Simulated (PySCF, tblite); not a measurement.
# C4H5N2SSe radical: geometry, infrared bands and EPR parameters

What infrared bands and EPR parameters should C4H5N2SSe radical (`[SeH][CH]Cc1ncsn1`) show?

The runs use tblite 0.8.0 and PySCF 2.14.0, with density-fitted response routines of our own; the level of theory stands in each step. All values are computed, except where a source is named. Atoms are numbered from 0 throughout.

### Step 1. The starting structure

13 atoms, charge 0, multiplicity 2; geometry from: force field or distance geometry start.

Bonds of the start (Å): Se0–C1 1.93, C1–C2 1.47, C2–C3 1.52, C3–N4 1.32, N4–C5 1.32, C5–S6 1.69, S6–N7 1.70, N7–C3 1.32, Se0–H8 1.54, C1–H9 1.11, C2–H10 1.10, C2–H11 1.12, C5–H12 1.09.

### Step 2. Geometry optimisation with GFN2-xTB

What the job is given:

```
{"job": {"kind": "relax", "xc": "GFN2-xTB", "basis": "xTB"}, "charge": 0, "multiplicity": 2}
Se     2.400000     0.142400     1.679100
C      1.664500    -0.992200     0.301100
C      0.929200    -0.291000    -0.757400
C     -0.553400    -0.123400    -0.481600
N     -1.040700     0.915700     0.173100
C     -2.349200     0.860700     0.311700
S     -2.990300    -0.543400    -0.368700
N     -1.435100    -1.035400    -0.842700
H      2.686400     1.514400     1.031100
H      1.202300    -1.924400     0.681400
H      1.045000    -0.856100    -1.690400
H      1.389600     0.720500    -0.870800
H     -2.952600     1.612700     0.816400
```

Command:

```bash
> OMP_NUM_THREADS=1 python probes_run.py task.json out
```

The driver reads the jobs from task.json and runs them one after another.

The log of the run:

```text
step      E/eV     max force
  0    -633.70657    2.221
  1    -633.88307    1.046
  2    -633.96422    0.879
  3    -634.02605    0.772
  4    -634.08667    0.683
  5    -634.12338    0.478
  6    -634.14389    0.382
  7    -634.15492    0.298
  8    -634.16166    0.197
  9    -634.16553    0.159
 10    -634.16784    0.134
 11    -634.17022    0.138
 12    -634.17273    0.147
 13    -634.17503    0.135
 14    -634.17673    0.130
 15    -634.17814    0.139
 16    -634.17983    0.119
 17    -634.18184    0.150
 18    -634.18394    0.145
 19    -634.18604    0.136
 20    -634.18828    0.143
 21    -634.19078    0.133
 22    -634.19342    0.149
 23    -634.19547    0.114
 24    -634.19688    0.098
 25    -634.19818    0.101
 26    -634.19955    0.119
 27    -634.20106    0.133
 28    -634.20266    0.107
 29    -634.20427    0.132
 30    -634.20597    0.130
 31    -634.20801    0.154
 32    -634.21045    0.176
 33    -634.21262    0.107
 34    -634.21431    0.151
 35    -634.21559    0.121
 36    -634.21681    0.083
 37    -634.21735    0.072
 38    -634.21805    0.064
 39    -634.21857    0.072
 40    -634.21923    0.085
 41    -634.21999    0.074
 42    -634.22097    0.093
 43    -634.22235    0.128
 44    -634.22454    0.152
 45    -634.22769    0.162
 46    -634.23115    0.189
 47    -634.23390    0.145
 48    -634.23557    0.089
 49    -634.23679    0.079
 50    -634.23816    0.096
 51    -634.23960    0.117
 52    -634.24090    0.105
 53    -634.24191    0.077
 54    -634.24333    0.085
 55    -634.24442    0.105
 56    -634.24580    0.101
 57    -634.24723    0.072
 58    -634.24808    0.068
 59    -634.24880    0.067
 60    -634.24938    0.086
 61    -634.25000    0.088
 62    -634.25066    0.072
 63    -634.25130    0.076
 64    -634.25184    0.062
 65    -634.25228    0.067
 66    -634.25266    0.058
 67    -634.25302    0.049
 68    -634.25335    0.047
 69    -634.25366    0.056
 70    -634.25399    0.059
 71    -634.25430    0.060
 72    -634.25450    0.040
 73    -634.25459    0.025
 74    -634.25466    0.025
 75    -634.25474    0.032
 76    -634.25486    0.043
 77    -634.25499    0.037
 78    -634.25512    0.025
 79    -634.25522    0.020
 80    -634.25527    0.018
 81    -634.25529    0.011
 82    -634.25530    0.007
```

Hardware: 1 thread of AMD EPYC 9R45, shared host.

The steps of the relaxation: (not every step is listed)

```csv
step,energy from step 0 (eV),largest force (eV/Å)
0,0.0000,2.2208
1,-0.1765,1.0465
2,-0.2576,0.8792
3,-0.3195,0.7716
4,-0.3801,0.6826
5,-0.4168,0.4783
6,-0.4373,0.3823
7,-0.4483,0.2978
8,-0.4551,0.1973
14,-0.4702,0.1299
20,-0.4817,0.1428
26,-0.4930,0.1189
32,-0.5039,0.1756
38,-0.5115,0.0643
44,-0.5180,0.1518
50,-0.5316,0.0963
56,-0.5392,0.1015
62,-0.5441,0.0722
68,-0.5468,0.0469
74,-0.5481,0.0249
77,-0.5484,0.0370
78,-0.5485,0.0251
79,-0.5486,0.0203
80,-0.5487,0.0181
81,-0.5487,0.0108
82,-0.5487,0.0066
```

Close pairs (by a distance rule), those that changed most:

```csv
bond,before (Å),after (Å),change (Å)
Se0–H8,1.544,1.451,-0.093
Se0–C1,1.931,1.848,-0.082
S6–N7,1.699,1.635,-0.064
C5–S6,1.687,1.729,+0.043
C3–N4,1.321,1.358,+0.036
N4–C5,1.317,1.288,-0.029
C1–C2,1.467,1.495,+0.027
C1–H9,1.108,1.081,-0.026
```

The final coordinates are the input of the step that follows.

### Step 3. Harmonic vibrations with GFN2-xTB

What the job is given:

```
{"job": {"kind": "ir", "xc": "GFN2-xTB", "basis": "xTB"}, "charge": 0, "multiplicity": 2}
Se     1.741606     0.277365     1.812080
C      1.616435    -0.853355     0.355499
C      0.968424    -0.374035    -0.903083
C     -0.465213    -0.123006    -0.579525
N     -0.779866     0.874590     0.286068
C     -2.049500     0.867712     0.504721
S     -2.855749    -0.388127    -0.369153
N     -1.437199    -0.876279    -1.018145
H      1.880351     1.493922     1.033176
H      1.470222    -1.888232     0.633298
H      1.040808    -1.127137    -1.686217
H      1.423859     0.562836    -1.235738
H     -2.558566     1.554233     1.149290
```

The log of the run:

```text
mode    cm-1     km/mol
  1      43.1      0.12
  2      75.0      0.70
  3     130.6      9.22
  4     211.5      6.90
  5     257.1      2.96
  6     314.6      5.16
  7     383.0      2.39
  8     472.6      1.34
  9     556.5     45.84
 10     601.7     26.38
 11     632.6      1.14
 12     677.7      7.83
 13     709.2     15.72
 14     756.3     20.67
 15     784.2      6.60
 16     795.1     26.26
 17     860.6     61.89
 18     936.4      3.89
 19     978.8      5.14
 20    1057.8      8.98
 21    1126.1     16.67
 22    1134.6      7.43
 23    1215.3     21.75
 24    1253.8     12.42
 25    1312.8     35.77
 26    1419.3     13.01
 27    1432.3      1.00
 28    1513.4    239.40
 29    2020.9    338.91
 30    2942.1     13.82
 31    3014.0      8.07
 32    3046.2     20.10
 33    3173.8      0.91
```

The strongest bands and the atoms that carry them (share of the mass-weighted mode):

```csv
cm⁻¹,km/mol,atoms
556,45.8,"H9 44 %, C1 27 %"
602,26.4,"S6 32 %, C2 18 %, C1 10 %"
795,26.3,"C5 46 %, H12 13 %, S6 11 %"
861,61.9,"N7 68 %, C5 15 %"
1215,21.8,"H9 41 %, H10 34 %, C1 14 %"
1313,35.8,"C3 59 %, N4 24 %"
1513,239.4,"N4 29 %, C5 29 %, C3 26 %, N7 13 %"
2021,338.9,H8 99 %
```

### Step 4. g tensor and hyperfine couplings: B3LYP/def2-TZVP-core+pcH-1

Same as in step 3 but for these lines:

```diff
@@ -1,2 +1,2 @@
-{"job": {"kind": "ir", "xc": "GFN2-xTB", "basis": "xTB"}, "charge": 0, "multiplicity": 2}
+{"job": {"kind": "epr", "basis": "pcH-1"}, "charge": 0, "multiplicity": 2}
 Se     1.741606     0.277365     1.812080
```

Method: UKS B3LYP, def2-TZVP-core on Se, pcH-1 on C H N S, non-relativistic, mean-field spin-orbit, GIAO.

The log of the run:

```text
UKS, coarse grid
  cycle   1  E = -3064.58577582  |g| = 1.49e+00
  cycle   2  E = -3064.47374471  |g| = 8.27e-01
  cycle   3  E = -3064.47217226  |g| = 6.77e-01
  cycle   4  E = -3064.66352346  |g| = 1.49e-01
  cycle   5  E = -3064.67227149  |g| = 3.41e-02
  cycle   6  E = -3064.67273897  |g| = 1.62e-02
  cycle   7  E = -3064.67285164  |g| = 6.88e-03
  cycle   8  E = -3064.67287576  |g| = 2.39e-03
  cycle   9  E = -3064.67287866  |g| = 1.04e-03
  cycle  10  E = -3064.67287951  |g| = 5.18e-04
UKS, final grid
  cycle   1  E = -3064.67291543  |g| = 5.56e-04
  cycle   2  E = -3064.67291507  |g| = 1.04e-03
  cycle   3  E = -3064.67291558  |g| = 8.60e-05
  cycle   4  E = -3064.67291559  |g| = 3.69e-05
  cycle   5  E = -3064.67291559  |g| = 2.33e-05
E = -3064.67291559 Eh   <S^2> = 0.7553 (exact 0.7500)
g shifts (ppm)      1          2          3
  rmc          -182       -182       -182
  gc              2         37         31
  oz_so       -1256       2109      24672
  total       -1435       1965      24522
hyperfine (MHz)  atom isotope    a_iso     a_fc   dipolar eigenvalues
    0  77Se      -8.03       5.02   -118.99    -88.54    207.52
    1   13C     179.89     177.87    -68.19    -66.55    134.74
    2   13C     -12.13     -12.18     -2.47     -1.28      3.76
    3   13C      70.90      70.92     -4.72     -3.34      8.06
    4   14N       3.72       3.72     -0.55     -0.25      0.80
    5   13C       2.40       2.41     -1.55      0.40      1.15
    6   33S       0.24       0.25     -1.48     -0.87      2.35
    7   14N       5.32       5.31     -1.52     -1.18      2.71
    8    1H      -0.83      -0.98     -3.41     -1.08      4.49
    9    1H     -40.13     -40.61    -30.67     -2.84     33.51
   10    1H      11.74      11.75     -5.06     -3.68      8.74
   11    1H      36.57      36.47     -4.68     -4.03      8.71
   12    1H       0.26       0.26     -0.75     -0.44      1.19
```

Wall time 2.1 min (1 thread of AMD EPYC 9R45, shared host); peak memory 1.4 GiB.

Principal g values 2.00088, 2.00428, 2.02684; g(iso) = 2.01067, against 2.00232 for a free electron.

Hyperfine couplings; where a row names several nuclei, a(iso) is their mean (it holds for fast rotation or exchange) and the dipolar term the largest among them:

```
  nuclei  isotope  a(iso) (MHz)  a(iso) (G, at g = 2.0023)  largest dipolar term (MHz)
      C1      13C         179.9                       64.2                       134.7
      C3      13C          70.9                       25.3                         8.1
      H9       1H         -40.1                      -14.3                        33.5
H10, H11       1H          24.2                        8.6                         8.7
      C2      13C         -12.1                       -4.3                         3.8
     Se0     77Se          -8.0                       -2.9                       207.5
      N7      14N           5.3                        1.9                         2.7
      N4      14N           3.7                        1.3                         0.8
      C5      13C           2.4                        0.9                        -1.5
      H8       1H          -0.8                       -0.3                         4.5
     H12       1H           0.3                        0.1                         1.2
      S6      33S           0.2                        0.1                         2.4
```

Mulliken spin populations:

Se0 0.17; C1 0.83; C2 -0.05; C3 0.02; N4 0.01; C5 -0.01; S6 0.01; N7 0.03; H8 0.00; H9 -0.03; H10 0.00; H11 0.02; H12 0.00

In first order the couplings over 0.8 MHz of 1H, 14N give 108 distinct lines over 38.3 G, if the averaged nuclei exchange fast; the same motion can average rows kept apart here too.

The fields below are evaluated on a grid from the run's orbitals.

ELF in a plane through or near 6 of the atoms.

Values, 10 rows by 14 columns:
```
0.00 0.00 0.00 0.00 0.00 0.00 0.00 0.00 0.00 0.00 0.00 0.00 0.00 0.00
0.00 0.00 0.00 0.05 0.06 0.04 0.02 0.00 0.00 0.00 0.00 0.00 0.00 0.00
0.03 0.02 0.10 0.41 0.47 0.69 0.35 0.02 0.01 0.00 0.35 0.26 0.00 0.00
0.01 0.01 0.12 0.46 0.61 0.83 0.46 0.35 0.80 0.14 0.99 0.99 0.12 0.00
0.00 0.00 0.02 0.22 0.38 0.20 0.03 0.73 0.49 0.59 0.62 0.41 0.01 0.00
0.00 0.00 0.11 0.65 0.66 0.84 0.60 0.27 0.70 0.24 0.81 0.50 0.11 0.00
0.00 0.00 0.01 0.06 0.16 0.85 0.63 0.46 0.83 0.68 0.71 0.94 0.61 0.03
0.00 0.00 0.00 0.01 0.65 1.00 0.76 0.26 0.91 0.64 0.44 0.77 0.35 0.01
0.00 0.00 0.00 0.00 0.03 0.38 0.02 0.08 0.54 0.18 0.01 0.03 0.00 0.00
0.00 0.00 0.00 0.00 0.00 0.00 0.00 0.00 0.00 0.00 0.00 0.00 0.00 0.00
```
The map spans 10.9 Å across and 9.3 Å up, centred on the molecule. Atoms in the plane (x, y in Å): C2 (-1.0, -0.8), C3 (0.4, -0.6), N4 (1.0, 0.7), C5 (2.2, 0.6), H10 (-1.3, -1.8), H12 (2.9, 1.5).

log10 of the density (e/Å³) in the same plane.

Ten even steps from '0' (-4.0) to '9' (1.6):
```
0000000000000000000000000000
0000001111111100000000000000
1111122333333211000000000000
1111223444444322111111100000
2211234455655433222333221000
2222234566765444444455432100
1112344566765555655666542100
1111234556655567776777543200
0011234556555568987976542200
0001234566665677777776543210
0001234566777777766666543310
0001234456787788766676654320
0000123456777667777677654320
0000023346776567776666554320
0000012345665456676555543210
0000001234444345554433332100
0000000122332233443322211000
0000000001111112222111100000
0000000000000000000000000000
0000000000000000000000000000
```
The map spans 10.9 Å across and 9.3 Å up, centred on the molecule. Atoms in the plane (x, y in Å): C2 (-1.0, -0.8), C3 (0.4, -0.6), N4 (1.0, 0.7), C5 (2.2, 0.6), H10 (-1.3, -1.8), H12 (2.9, 1.5).

On the surface of density 0.002 e/bohr³ the electrostatic potential runs from -1.41 V near N7 to 1.55 V near H12.

The spin density lies nearest to C1 57 %; Se0 20 %; H9 7 %.

### Step 5. What came out

| quantity | value |
| --- | --- |
| strongest single infrared mode (GFN2-xTB) | 2021 cm⁻¹, 339 km/mol |
| zero-point energy (GFN2-xTB) | 51.2 kcal/mol |
| g(iso) (B3LYP) | 2.01067 |
| ⟨S²⟩ | 0.755 (exact 0.75) |
| largest a(iso) (averaged by class) | 13C on C1, 179.9 MHz |
| potential on the surface of density 0.002 e/bohr³, 1st and 99th percentile | -1.41 V and 1.55 V |

In words: Over 82 steps the energy fell by 0.549 eV; of the close pairs, Se0–H8 changed most, 1.544 to 1.451 Å. No mode is imaginary among the 33: a minimum at this level. The strongest single mode, at 2021 cm⁻¹, moves mainly H8. GFN2-xTB is a fitted tight-binding method: band positions and strengths are rough. Its intensities can rank the bands wrongly. Most of the unpaired spin sits on C1 (0.83 e). The isotropic g lies 8.4 ppt above the free-electron value. The hyperfine terms hold no scalar relativity, which the heavier nuclei need. These values are for one conformer; the search (at its own cheap level) found 2 more, at 0.51, 3.84 kcal/mol, and measured spectra average over such forms.
